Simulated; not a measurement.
# GeW2: a trial structure relaxed, part 2 of 2

The task: take a trial cell of GeW2 to zero force and stress.

DFT PBE, scalar-relativistic, plane waves, PAW. Earlier steps stand in the parts before.

### 4 Final relaxation

The end of the coarse run is made exact in the group found at a tolerance of 0.06 Å and reduced to its primitive cell.

The input, input.yaml:

```yaml
crystal:
  lattice:
    - [0.0, 3.746530372, 3.746530372]
    - [3.746530372, 0.0, 3.746530372]
    - [3.746530372, 3.746530372, 0.0]
  atoms:
    - { symbol: Ge, position: [0.0, 0.0, 0.0] }
    - { symbol: Ge, position: [0.25, 0.25, 0.25] }
    - { symbol: W, position: [0.625, 0.625, 0.625] }
    - { symbol: W, position: [0.125, 0.625, 0.625] }
    - { symbol: W, position: [0.625, 0.625, 0.125] }
    - { symbol: W, position: [0.625, 0.125, 0.625] }
basis:
  ecutwfc: 420
kpoints:
  mp_grid: { grid: [10, 10, 10] }
hamiltonian:
  xc: pbe
scf:
  occupations: { method: gaussian, width: 0.1 }
output:
  forces: true
  stress: true
  eigenvalues: true
  write_density: true
  write_potential: true
  elf: true
  volumetric_format: npy
relax:
  adjacent_minimum: "off"
  f_tol: 0.01
  max_steps: 80
  cell: { stress_tol: 0.05 }
```

The run is started by

```console
$ dft run input.yaml --threads 1 --pin off --max-ram 2560MiB --backend cpu --events-out ev --progress --plain --runs-dir out
```

The program printed:

```text
Warning: RAYON_NUM_THREADS=1 ignored (pool sized by the plan → 1); use --threads N
Engine: dft, x86_64-unknown-linux-gnu
Pseudopotentials: kind: paw
Pseudopotential: Ge, paw, valence charge 14, recommended cutoff 420 eV (normal), Ge.paw
Pseudopotential: W, paw, valence charge 14, recommended cutoff 420 eV (normal), W.paw
Functional definition: PBE
  parameter kappa = 0.804
  parameter beta = 0.06672455060314922
  exchange = pbe_x(kappa = kappa, mu = beta*pi^2/3)
  correlation = pbe_c(beta = beta)
Crystal: 6 atoms, lattice volume = 105.176 Å³
Basis set: ecut = 420 eV, 2085 PW (Γ), exchange–correlation on 72×72×72 points (8 copies of the dense FFT grid, shifted against one another)
Bands: 51, of which v1, the nominal top of the filled ones, is band 42 counted from 1 (41 counted from 0)
Symmetry: 48 space group operations
Space group: Fd-3m (ITA 227), of the structure as read, at distance tolerance 4.7e-5 Å
k-points: 47 of 1000
Non-local potential: Ge, projectors of the file, l = 0: 2, l = 1: 2, l = 2: 3, l = 3: 1
Non-local potential: W, projectors of the file, l = 0: 3, l = 1: 2, l = 2: 2, l = 3: 1
PAW form: soft (Blöchl's): semilocal exchange-correlation on the pseudo side does not see the compensation charge
PAW one-centre angular grid: Ge, 590 points (default); XC on 64 Gauss nodes
PAW one-centre angular grid: W, 590 points (default); XC on 64 Gauss nodes
Initial density: superposition of atomic densities (neutral atoms: chi_scale 0, normalization atom), corrected by the library's trained network
Initial wavefunctions: pseudopotential atomic-orbital guess
Functional: x = pbe(κ = 0.804, μ = 0.2195149727645171), c = pbe(β = 0.06672455060314922)
SCF iter   1: F=—  HF=-50124.614821 eV  |F-HF|=—  |Δ(HF+E_count)|=         —  Δρ=4.79e-3  dr2=5.36e-2  ethr=1.77e-3  ⟨swp⟩=5.8  Hψ=9216  notcnv=0
preconditioner: auto → Kerker (q_TF=auto, 2.628 Å⁻¹)  [metal: Δε(μ)=0.012 eV  Ē_g=13.604 eV  σ=0.100 eV  W_gap=0.07  n_scr=26 (ndim 8)  ℏωp=26.1 eV  f_vac=0.000  D(μ)=4.06/eV (n_scr^D=26)]
SCF iter   2: F=—  HF=-50124.606513 eV  |F-HF|=—  |Δ(HF+E_count)|=   8.31e-3  Δρ=2.88e-3  dr2=2.12e-2  ethr=6.38e-5  ⟨swp⟩=1.0  Hψ=2773  notcnv=0
SCF iter   3: F=—  HF=-50124.601348 eV  |F-HF|=—  |Δ(HF+E_count)|=   5.16e-3  Δρ=4.93e-4  dr2=1.57e-4  ethr=2.53e-5  ⟨swp⟩=2.0  Hψ=2905  notcnv=0
SCF iter   4: F=—  HF=-50124.601336 eV  |F-HF|=—  |Δ(HF+E_count)|=   1.26e-5  Δρ=1.52e-4  dr2=3.68e-5  ethr=1.87e-7  ⟨swp⟩=2.0  Hψ=4232  notcnv=0
SCF iter   5: F=—  HF=-50124.601316 eV  |F-HF|=—  |Δ(HF+E_count)|=   2.02e-5  Δρ=5.91e-5  dr2=3.92e-6  ethr=4.38e-8  ⟨swp⟩=2.0  Hψ=3494  notcnv=0
SCF iter   6: F=—  HF=-50124.601314 eV  |F-HF|=—  |Δ(HF+E_count)|=   1.35e-6  Δρ=2.17e-5  dr2=5.51e-7  ethr=4.67e-9  ⟨swp⟩=2.0  Hψ=3488  notcnv=0
SCF iter   7: F=-50124.601314 eV  HF=-50124.601314 eV  |F-HF|=9.60e-10  |Δ(HF+E_count)|=   6.34e-9  Δρ=3.52e-6  dr2=1.05e-8  ethr=1.19e-10  ⟨swp⟩=13.1  Hψ=15426  notcnv=0
SCF 1 converged in 7 iterations: F = -50124.601314 eV  dr2 = 1.05e-8
relax step   1: F+E_penalty+E_count = -50124.60131422 eV  Δ(F+E_penalty+E_count) = +0.000e0 eV  max|allowed force component| = 3.855e-17 eV/Å  Δτ_max = 0.0000 Å  P = +1.232 GPa  Ω = 105.176 Å³  (7 SCF iters, dr2 threshold 1.00e-7 eV, accepted)
Crystal: 6 atoms, lattice volume = 106.929 Å³
Initial density: handed on by an earlier stage of this run
Initial wavefunctions: those handed on with the density
iter 1 solved again at ethr=4.12e-6 eV; its pass at ethr=3.10e-3 eV (dr2=3.46e-3 eV) is discarded
SCF iter   1: F=—  HF=-50124.598734 eV  |F-HF|=—  |Δ(HF+E_count)|=         —  Δρ=1.08e-3  dr2=3.31e-3  ethr=4.12e-6  ⟨swp⟩=1.2  Hψ=10399  notcnv=0
preconditioner: auto → Kerker (q_TF=auto, 2.621 Å⁻¹)  [metal: Δε(μ)=0.015 eV  Ē_g=13.552 eV  σ=0.100 eV  W_gap=0.08  n_scr=26 (ndim 8)  ℏωp=25.9 eV  f_vac=0.000  D(μ)=4.00/eV (n_scr^D=26)]
SCF iter   2: F=—  HF=-50124.598274 eV  |F-HF|=—  |Δ(HF+E_count)|=   4.60e-4  Δρ=6.38e-4  dr2=1.18e-3  ethr=3.94e-6  ⟨swp⟩=1.0  Hψ=2397  notcnv=0
SCF iter   3: F=—  HF=-50124.598003 eV  |F-HF|=—  |Δ(HF+E_count)|=   2.72e-4  Δρ=1.07e-4  dr2=2.06e-5  ethr=1.41e-6  ⟨swp⟩=2.0  Hψ=3023  notcnv=0
SCF iter   4: F=—  HF=-50124.597995 eV  |F-HF|=—  |Δ(HF+E_count)|=   7.37e-6  Δρ=4.07e-5  dr2=1.70e-6  ethr=2.45e-8  ⟨swp⟩=2.0  Hψ=3611  notcnv=0
iter 5 did not close the SCF: its close was put off for the readings that it lacked (scf_convergence_deferred on its scf_iter line)
SCF iter   5: F=-50124.597994 eV  HF=-50124.597994 eV  |F-HF|=4.64e-9  |Δ(HF+E_count)|=   9.42e-7  Δρ=1.55e-5  dr2=2.01e-7  ethr=2.02e-9  ⟨swp⟩=2.2  Hψ=3859  notcnv=0
SCF iter   6: F=-50124.597994 eV  HF=-50124.597994 eV  |F-HF|=5.11e-9  |Δ(HF+E_count)|=   5.34e-9  Δρ=3.18e-6  dr2=1.44e-8  ethr=2.39e-10  ⟨swp⟩=7.1  Hψ=13985  notcnv=0
SCF 2 converged in 6 iterations: F = -50124.597994 eV  dr2 = 1.44e-8
relax step   2: F+E_penalty+E_count = -50124.59799421 eV  Δ(F+E_penalty+E_count) = +3.320e-3 eV  max|allowed force component| = 1.426e-16 eV/Å  Δτ_max = 0.0000 Å  P = -1.691 GPa  Ω = 106.929 Å³  energy of the carried Pulay correction = -6.057e-4 eV  (6 SCF iters, dr2 threshold 6.00e-7 eV, rejected (line search))
Crystal: 6 atoms, lattice volume = 105.908 Å³
iter 1 solved again at ethr=1.30e-6 eV; its pass at ethr=3.10e-3 eV (dr2=1.09e-3 eV) is discarded
SCF iter   1: F=—  HF=-50124.604072 eV  |F-HF|=—  |Δ(HF+E_count)|=         —  Δρ=6.26e-4  dr2=1.10e-3  ethr=1.30e-6  ⟨swp⟩=2.0  Hψ=9842  notcnv=0
preconditioner: auto → Kerker (q_TF=auto, 2.625 Å⁻¹)  [metal: Δε(μ)=0.019 eV  Ē_g=13.571 eV  σ=0.100 eV  W_gap=0.11  n_scr=26 (ndim 8)  ℏωp=26.0 eV  f_vac=0.000  D(μ)=4.09/eV (n_scr^D=26)]
SCF iter   2: F=—  HF=-50124.603919 eV  |F-HF|=—  |Δ(HF+E_count)|=   1.52e-4  Δρ=3.73e-4  dr2=3.95e-4  ethr=1.30e-6  ⟨swp⟩=1.0  Hψ=2397  notcnv=0
SCF iter   3: F=—  HF=-50124.603829 eV  |F-HF|=—  |Δ(HF+E_count)|=   9.05e-5  Δρ=6.36e-5  dr2=6.45e-6  ethr=4.70e-7  ⟨swp⟩=2.0  Hψ=3029  notcnv=0
SCF iter   4: F=—  HF=-50124.603822 eV  |F-HF|=—  |Δ(HF+E_count)|=   6.54e-6  Δρ=2.50e-5  dr2=6.39e-7  ethr=7.67e-9  ⟨swp⟩=2.0  Hψ=3606  notcnv=0
SCF iter   5: F=—  HF=-50124.603822 eV  |F-HF|=—  |Δ(HF+E_count)|=   2.54e-7  Δρ=8.31e-6  dr2=6.04e-8  ethr=7.61e-10  ⟨swp⟩=2.1  Hψ=3710  notcnv=0
SCF iter   6: F=—  HF=-50124.603822 eV  |F-HF|=—  |Δ(HF+E_count)|=  8.51e-10  Δρ=1.83e-6  dr2=4.54e-9  ethr=7.19e-11  ⟨swp⟩=1.0  Hψ=2415  notcnv=0
SCF iter   7: F=—  HF=-50124.603822 eV  |F-HF|=—  |Δ(HF+E_count)|=  1.82e-10  Δρ=3.06e-7  dr2=8.04e-11  ethr=5.41e-12  ⟨swp⟩=2.0  Hψ=3128  notcnv=0
SCF iter   8: F=-50124.603822 eV  HF=-50124.603822 eV  |F-HF|=2.91e-11  |Δ(HF+E_count)|=  1.46e-11  Δρ=2.82e-8  dr2=4.97e-13  ethr=1.00e-12  ⟨swp⟩=6.0  Hψ=10289  notcnv=0
SCF 3 converged in 8 iterations: F = -50124.603822 eV  dr2 = 4.97e-13
relax step   3: F+E_penalty+E_count = -50124.60382217 eV  Δ(F+E_penalty+E_count) = -2.508e-3 eV  max|allowed force component| = 1.311e-16 eV/Å  Δτ_max = 0.0000 Å  P = -0.016 GPa  Ω = 105.908 Å³  energy of the carried Pulay correction = -2.541e-4 eV  (8 SCF iters, accepted)
Initial wavefunctions: pseudopotential atomic-orbital guess (no wavefunctions were taken with the density)
iter 1 solved again at ethr=6.89e-9 eV; its pass at ethr=3.10e-3 eV (dr2=5.79e-6 eV) is discarded
SCF iter   1: F=—  HF=-50124.604074 eV  |F-HF|=—  |Δ(HF+E_count)|=         —  Δρ=1.51e-5  dr2=3.62e-8  ethr=6.89e-9  ⟨swp⟩=4.0  Hψ=16377  notcnv=0
preconditioner: auto → Kerker (q_TF=auto, 2.625 Å⁻¹)  [metal: Δε(μ)=0.017 eV  Ē_g=13.580 eV  σ=0.100 eV  W_gap=0.10  n_scr=26 (ndim 8)  ℏωp=26.0 eV  f_vac=0.000  D(μ)=4.11/eV (n_scr^D=26)]
SCF iter   2: F=—  HF=-50124.604072 eV  |F-HF|=—  |Δ(HF+E_count)|=   2.39e-6  Δρ=8.31e-6  dr2=1.25e-8  ethr=4.31e-11  ⟨swp⟩=2.1  Hψ=3558  notcnv=0
SCF iter   3: F=—  HF=-50124.604072 eV  |F-HF|=—  |Δ(HF+E_count)|=   3.51e-9  Δρ=1.86e-6  dr2=5.54e-10  ethr=1.49e-11  ⟨swp⟩=3.0  Hψ=4468  notcnv=0
iter 4 did not close the SCF: its close was put off for the readings that it lacked (scf_convergence_deferred on its scf_iter line)
SCF iter   4: F=-50124.604072 eV  HF=-50124.604072 eV  |F-HF|=1.46e-11  |Δ(HF+E_count)|=  1.31e-10  Δρ=2.92e-7  dr2=4.57e-11  ethr=1.00e-12  ⟨swp⟩=3.0  Hψ=4840  notcnv=0
iter 5 did not close the SCF: its close was put off for the readings that it lacked (scf_convergence_deferred on its scf_iter line)
SCF iter   5: F=-50124.604072 eV  HF=-50124.604072 eV  |F-HF|=2.18e-11  |Δ(HF+E_count)|=  1.46e-11  Δρ=3.54e-8  dr2=7.87e-13  ethr=1.00e-12  ⟨swp⟩=1.0  Hψ=2397  notcnv=0
iter 6 did not close the SCF: its close was put off for the readings that it lacked (scf_convergence_deferred on its scf_iter line)
SCF iter   6: F=-50124.604072 eV  HF=-50124.604072 eV  |F-HF|=0.00e0  |Δ(HF+E_count)|=  2.91e-11  Δρ=6.79e-9  dr2=4.70e-14  ethr=1.00e-12  ⟨swp⟩=1.0  Hψ=2397  notcnv=0
iter 7 did not close the SCF: its close was put off for the readings that it lacked (scf_convergence_deferred on its scf_iter line)
SCF iter   7: F=-50124.604072 eV  HF=-50124.604072 eV  |F-HF|=7.28e-12  |Δ(HF+E_count)|=  7.28e-12  Δρ=1.80e-9  dr2=6.55e-15  ethr=1.00e-12  ⟨swp⟩=1.0  Hψ=2397  notcnv=0
SCF iter   8: F=-50124.604072 eV  HF=-50124.604072 eV  |F-HF|=2.91e-11  |Δ(HF+E_count)|=  2.18e-11  Δρ=2.91e-10  dr2=9.15e-17  ethr=1.00e-12  ⟨swp⟩=2.4  Hψ=5850  notcnv=0
SCF 4 converged in 8 iterations: F = -50124.604072 eV  dr2 = 9.15e-17
relax step   4: F+E_penalty+E_count = -50124.60407207 eV  Δ(F+E_penalty+E_count) = -2.499e-4 eV  max|allowed force component| = 1.527e-16 eV/Å  Δτ_max = 0.0000 Å  P = -0.016 GPa  Ω = 105.908 Å³  stress off target by 1.65e-2 GPa  SCF on the basis re-selected at this cell (its energy is not comparable with the rows above)  (8 SCF iters)
basis re-selected at this cell: Δ(F+E_penalty+E_count) = -2.499e-4 eV, ΔP = -0.001 GPa vs the last step (what re-selecting the basis moved, of the pressure what is left beyond the Pulay correction that the steps carried, after the strain that the cell walked since its last selection, with what the two solves' SCF thresholds leave and, on support functions, any second-order correction that the steps lacked; it is no measure of the basis error at this ecutwfc). This SCF's stress stands 1.65e-2 GPa from its target on what of the cell is left free (relax.cell.stress_tol is 5.00e-2 GPa) and its largest allowed force component is 1.53e-16 eV/Å (relax.f_tol is 1.00e-2 eV/Å): within both
SCF converged after 8 iterations
Free energy (F): -50124.604072 eV
Harris-Foulkes:  -50124.604072 eV  (|F-HF|=2.91e-11)
Internal energy: -50124.583500 eV  (E = F + TS)
E sigma→0 (E₀):  -50124.593786 eV
Entropy (-TS):   -0.020572 eV (-3.429 meV/atom)
Fermi energy:    17.286460 eV
--- Per-component energies (eV) ---
  E_band       = -660.580309
  E_kinetic    = 2020.338228
  E_local      = -7064.100875  (includes V_loc(G=0)·N_el)
  E_nonlocal   = 842.258941
  E_hartree    = 2871.591371
  E_xc         = -1215.383315
  E_vxc        = -1079.896943  (∫ρ·V_xc dr)
  E_paw        = -38288.770566  (= ΣΔE_a)
  E_vpaw       = -1122.362912  (= ΣTr[D̂ρ^β])
  E_aug_tail   = 0.000509  (compensation charges beyond the density's cutoff)
  E_ewald      = -9290.517794
  E_smearing   = -0.020572  (= −TS)
  E_closure    = -0.000000  (closes the sum)
  Σ components = -50124.604072   (vs F -50124.604072, Δ=0.00e0)
--- Forces (eV/Å), atoms counted from 1 ---
  atom   1  Ge     0.00000000     0.00000000     0.00000000
  atom   2  Ge    -0.00000000    -0.00000000    -0.00000000
  atom   3  W      0.00000000     0.00000000     0.00000000
  atom   4  W     -0.00000000     0.00000000     0.00000000
  atom   5  W     -0.00000000     0.00000000     0.00000000
  atom   6  W     -0.00000000     0.00000000    -0.00000000
  max |Σ_I F_I| component: 6.94e-17 eV/Å
--- Stress (GPa, compression-positive) ---
       -0.016487       0.000000       0.000000
        0.000000      -0.016487       0.000000
        0.000000       0.000000      -0.016487
  P = ⅓ Tr σ = -0.0165 GPa (-0.165 kbar)
--- Band table (eV; the first three rows and the last of 47) ---
  k-point 0: bands = ["-56.6201", "-56.4452", "-56.4452", "-56.4452", "-21.9629", "-21.2821", "-21.2821", "-21.2821", "-21.0737", "-21.0737", "-20.4351", "-20.4351", "-20.4351", "-20.0779", "-20.0779", "-20.0779", "-7.3319", "-7.3319", "-7.3319", "-7.3287", "-7.3287", "-7.3121", "-7.3121", "-7.3081", "-7.3081", "-7.3081", "6.0719", "10.1503", "11.1536", "12.1950", "12.1950", "12.1950", "12.8305", "12.8305", "12.8305", "14.4658", "14.4658", "16.2652", "16.2652", "16.2652", "18.0631", "19.4733", "19.4733", "19.4733", "19.4862", "19.4862", "19.4862", "19.8679", "19.8679", "20.7655", "20.7655"]
  k-point 1: bands = ["-56.6170", "-56.4485", "-56.4452", "-56.4452", "-21.9359", "-21.2744", "-21.2697", "-21.2697", "-21.0675", "-21.0675", "-20.4502", "-20.4502", "-20.4350", "-20.1201", "-20.0837", "-20.0837", "-7.3324", "-7.3324", "-7.3315", "-7.3282", "-7.3282", "-7.3126", "-7.3126", "-7.3086", "-7.3078", "-7.3078", "6.1614", "10.2432", "10.7195", "12.2703", "12.2703", "12.6207", "12.8939", "12.8939", "12.9204", "14.4989", "14.4989", "15.7856", "16.2084", "16.2084", "18.5153", "19.1605", "19.1605", "19.3944", "19.4618", "19.5091", "19.5091", "19.9114", "19.9114", "20.2742", "20.2742"]
  k-point 2: bands = ["-56.6081", "-56.4576", "-56.4452", "-56.4452", "-21.8628", "-21.2470", "-21.2390", "-21.2390", "-21.0445", "-21.0445", "-20.4964", "-20.4964", "-20.4350", "-20.2406", "-20.0975", "-20.0975", "-7.3331", "-7.3331", "-7.3308", "-7.3272", "-7.3272", "-7.3136", "-7.3136", "-7.3096", "-7.3072", "-7.3072", "6.4222", "10.0744", "10.4779", "12.4890", "12.4890", "12.6508", "13.0607", "13.0607", "13.7046", "14.5847", "14.5847", "15.2269", "16.0870", "16.0870", "18.3402", "18.3402", "18.5563", "19.2584", "19.3992", "19.5429", "19.5429", "19.7886", "19.7886", "20.2883", "20.2889"]
  k-point 46: bands = ["-56.5333", "-56.5333", "-56.4452", "-56.4452", "-21.3147", "-21.3147", "-21.0694", "-21.0694", "-20.8317", "-20.8317", "-20.8135", "-20.8135", "-20.5764", "-20.5764", "-20.2284", "-20.2284", "-7.3365", "-7.3365", "-7.3238", "-7.3238", "-7.3211", "-7.3211", "-7.3175", "-7.3175", "-7.3038", "-7.3038", "8.3724", "8.3724", "11.4826", "11.4826", "13.6177", "13.6177", "13.9191", "13.9191", "14.4656", "14.4656", "15.1075", "15.1075", "15.9548", "15.9548", "17.0095", "17.0095", "17.5105", "17.5105", "18.1863", "18.1863", "18.7489", "18.7489", "20.3962", "20.3962", "20.9733"]
--- Relaxed structure (3 steps of the walk, 2 accepted, 1 SCFs on fresh bases) ---
  F+E_penalty+E_count = -50124.60407207 eV   max|allowed force component| = 1.527e-16 eV/Å   (the final SCF, on the basis selected at the relaxed cell)
  cell:  # Å, volume = 105.9079 Å³
    - [2.547686016447795e-35, 3.7551973702688164, 3.7551973702688164]
    - [3.7551973702688164, 0.0, 3.7551973702688164]
    - [3.7551973702688164, 3.7551973702688164, 2.547686016447795e-35]
  atoms:
    - { symbol: Ge, position: [3.3779609786437356e-35, -4.1187027520319253e-35, 1.3386899519063516e-37] }
    - { symbol: Ge, position: [0.25, 0.25, 0.25] }
    - { symbol: W, position: [0.6250000000000001, 0.6250000000000001, 0.6250000000000001] }
    - { symbol: W, position: [0.12499999999999989, 0.6250000000000001, 0.625] }
    - { symbol: W, position: [0.6250000000000001, 0.6250000000000001, 0.12499999999999989] }
    - { symbol: W, position: [0.6250000000000001, 0.12499999999999989, 0.625] }
```

It took 2.1 min on 1 thread of Intel Xeon at 2.50GHz (Skylake/Cascade Lake), shared host; peak memory 0.53 GiB.

Step by step:

```csv
step,E - E(step 1) (eV/cell),largest force component (eV/Å),pressure (GPa),volume (Å³)
1,0.0000,0.0000,1.23,105.18
2,0.0033,0.0000,-1.69,106.93
3,-0.0025,0.0000,-0.02,105.91
4,-0.0028,0.0000,-0.02,105.91
```

Step 1 is the start. Step 4 repeats the geometry before it on a plane-wave basis chosen anew for that cell, so its energy need not be comparable with the rows above. Step 2 was tried and not accepted.

Lengths and angles in the start's conventional setting:

|  | before | after | change |
| --- | --- | --- | --- |
| a (Å) | 7.493 | 7.510 | +0.2 % |
| b (Å) | 7.493 | 7.510 | +0.2 % |
| c (Å) | 7.493 | 7.510 | +0.2 % |
| volume (Å³/atom) | 17.53 | 17.65 | +0.7 % |
| shortest distance (Å) | 2.649 | 2.655 | +0.2 % |
| space group (0.01 Å) | Fd-3m | Fd-3m | same |

Forces and stress were held to the start's 48 operations: a distortion of lower symmetry was not tested.

The maps below are laid out on this run's own conventional cell (a, b, c = 7.510, 7.510, 7.510 Å).

Density in a lattice plane of the grid's cell (edges 7.51 and 7.51 Å, at 0.125 of the third edge), which holds W.

Values in e/Å³, 12 rows by 12 columns:
```
0.29 0.25 0.22 0.70 4.85 4.99 0.73 0.28 0.22 0.17 0.13 0.18
0.17 0.22 0.28 0.82 4.85 4.85 0.62 0.22 0.25 0.28 0.18 0.13
0.23 0.70 0.82 0.50 0.82 0.70 0.23 0.17 0.28 0.45 0.28 0.17
0.62 4.85 4.84 0.82 0.28 0.22 0.17 0.13 0.18 0.28 0.25 0.22
0.73 4.99 4.85 0.70 0.22 0.25 0.29 0.18 0.13 0.17 0.22 0.28
0.49 0.73 0.62 0.23 0.17 0.29 0.48 0.29 0.17 0.23 0.62 0.73
0.73 0.28 0.22 0.17 0.13 0.18 0.29 0.25 0.22 0.70 4.85 4.99
0.62 0.22 0.25 0.28 0.18 0.13 0.17 0.22 0.28 0.82 4.85 4.85
0.23 0.17 0.28 0.45 0.28 0.17 0.23 0.70 0.82 0.50 0.82 0.70
0.17 0.13 0.18 0.28 0.25 0.22 0.62 4.85 4.84 0.82 0.28 0.22
0.29 0.18 0.13 0.17 0.22 0.28 0.73 4.99 4.85 0.70 0.22 0.25
0.48 0.29 0.17 0.23 0.62 0.73 0.49 0.73 0.62 0.23 0.17 0.29
```
Columns run along the first of these edges and rows up along the second, over one cell in 12 and 12 even steps from the bottom left corner. Atoms in the plane (fractional): W at (0.12, 0.63), W at (0.63, 0.12), W at (0.38, 0.88), W at (0.88, 0.38).

ELF in the same plane.

Ten even steps from '0' (0.15) to '9' (0.69):
```
455531059996244212211234
456541296069225544310013
344552396178114565431001
221234369995013555443211
001233333210023444444432
059996343212211234455531
187169325544310013456541
296069214565431001344552
269995013555443211221244
432210023444444432001223
244212211234455531059996
225544310013456541296069
114565431001344552396178
013555443211221234369995
023444444432001233333210
211234455531059996343212
310013456541187169325544
431001344552296069214565
443211221244269995013555
444432001223432210023444
```
Columns run along the first of these edges and rows up along the second, over one cell in 24 and 20 even steps from the bottom left corner. Atoms in the plane (fractional): W at (0.12, 0.63), W at (0.63, 0.12), W at (0.38, 0.88), W at (0.88, 0.38).

Both are smooth fields of the valence electrons: close to the nuclei they are not physical.

Maxima of ELF outside the ion cores: 0.55 between the atoms, 1.6 Å from W; 0.51 beside Ge, off the lines to its neighbours, 1.3 Å from Ge; 0.50 on the Ge–W line, 1.3 Å from Ge.

### 5 Changing settings: xc_grid 2, xc revpbe, chi_scale 0.1

The input, input.yaml:

```yaml
crystal:
  lattice:
    - [0.0, 3.7551973703, 3.7551973703]
    - [3.7551973703, 0.0, 3.7551973703]
    - [3.7551973703, 3.7551973703, 0.0]
  atoms:
    - { symbol: Ge, position: [0.0, 0.0, 0.0] }
    - { symbol: Ge, position: [0.25, 0.25, 0.25] }
    - { symbol: W, position: [0.625, 0.625, 0.625] }
    - { symbol: W, position: [0.125, 0.625, 0.625] }
    - { symbol: W, position: [0.625, 0.625, 0.125] }
    - { symbol: W, position: [0.625, 0.125, 0.625] }
basis:
  ecutwfc: 420
  xc_grid: 2
kpoints:
  mp_grid: { grid: [10, 10, 10] }
hamiltonian:
  xc: revpbe
scf:
  occupations: { method: gaussian, width: 0.1 }
  initial_density: { chi_scale: 0.1 }
output:
  forces: true
  eigenvalues: true
  stress: true
```

The run is started by

```console
$ dft run input.yaml --threads 1 --pin off --max-ram 2560MiB --backend cpu --events-out ev --progress --plain --runs-dir out
```

The program printed, shortened:

```text
Warning: RAYON_NUM_THREADS=1 ignored (pool sized by the plan → 1); use --threads N
[...]
[... 3 set-up lines as earlier in the session ...]
Functional definition: revPBE
[...]
Crystal: 6 atoms, lattice volume = 105.908 Å³
[...]
  atom   3  W      0.00000000    -0.00000000    -0.00000000
  atom   4  W      0.00000000    -0.00000000     0.00000000
  atom   5  W      0.00000000    -0.00000000     0.00000000
  atom   6  W      0.00000000    -0.00000000    -0.00000000
[...]
--- Stress (GPa, compression-positive) ---
        1.892102       0.000000       0.000000
       -0.000000       1.892102       0.000000
        0.000000      -0.000000       1.892102
  P = ⅓ Tr σ = 1.8921 GPa (18.921 kbar)
--- Band table (eV; the first three rows and the last of 47) ---
[...]
```

It took 25 s on 1 thread of Intel Xeon at 2.50GHz (Skylake/Cascade Lake), shared host; peak memory 0.5 GiB.

```
    run     ending   energy change  pressure (GPa)  gap (eV)  force (eV/Å)  cycles     time
 step 4  converged               -             0.0      0.00          0.00       -  2.1 min
variant  converged  not comparable             1.9      0.00          0.00       8     25 s
```

Total energies don't compare across a change of functional; the pressure goes from 0.0 to 1.9 GPa. At this fixed cell a higher pressure means that this functional prefers a larger volume than the reference.

### 6 What came out

This closing draws on all 2 parts. Changes of volume or cell count from the first structure of part 1.

```
                              quantity                                                                      value
symmetry at the end (tolerance 0.05 Å)                                                space group Fd-3m (No. 227)
                     conventional cell  a = 7.510 Å, b = 7.510 Å, c = 7.510 Å, α = 90.00°, β = 90.00°, γ = 90.00°
                                volume                                                              17.65 Å³/atom
              energy over the elements                                                              +0.78 eV/atom
                       gap on the mesh                                                               none (metal)
```

The space group Fd-3m (No. 227) is kept, and the volume per atom shrinks by 8.1 % from the first guess. With a positive formation energy it can't be a ground state. No finished test with a distortion of lower symmetry is shown, so the end may be a saddle point. Spin-orbit coupling is left out for W.
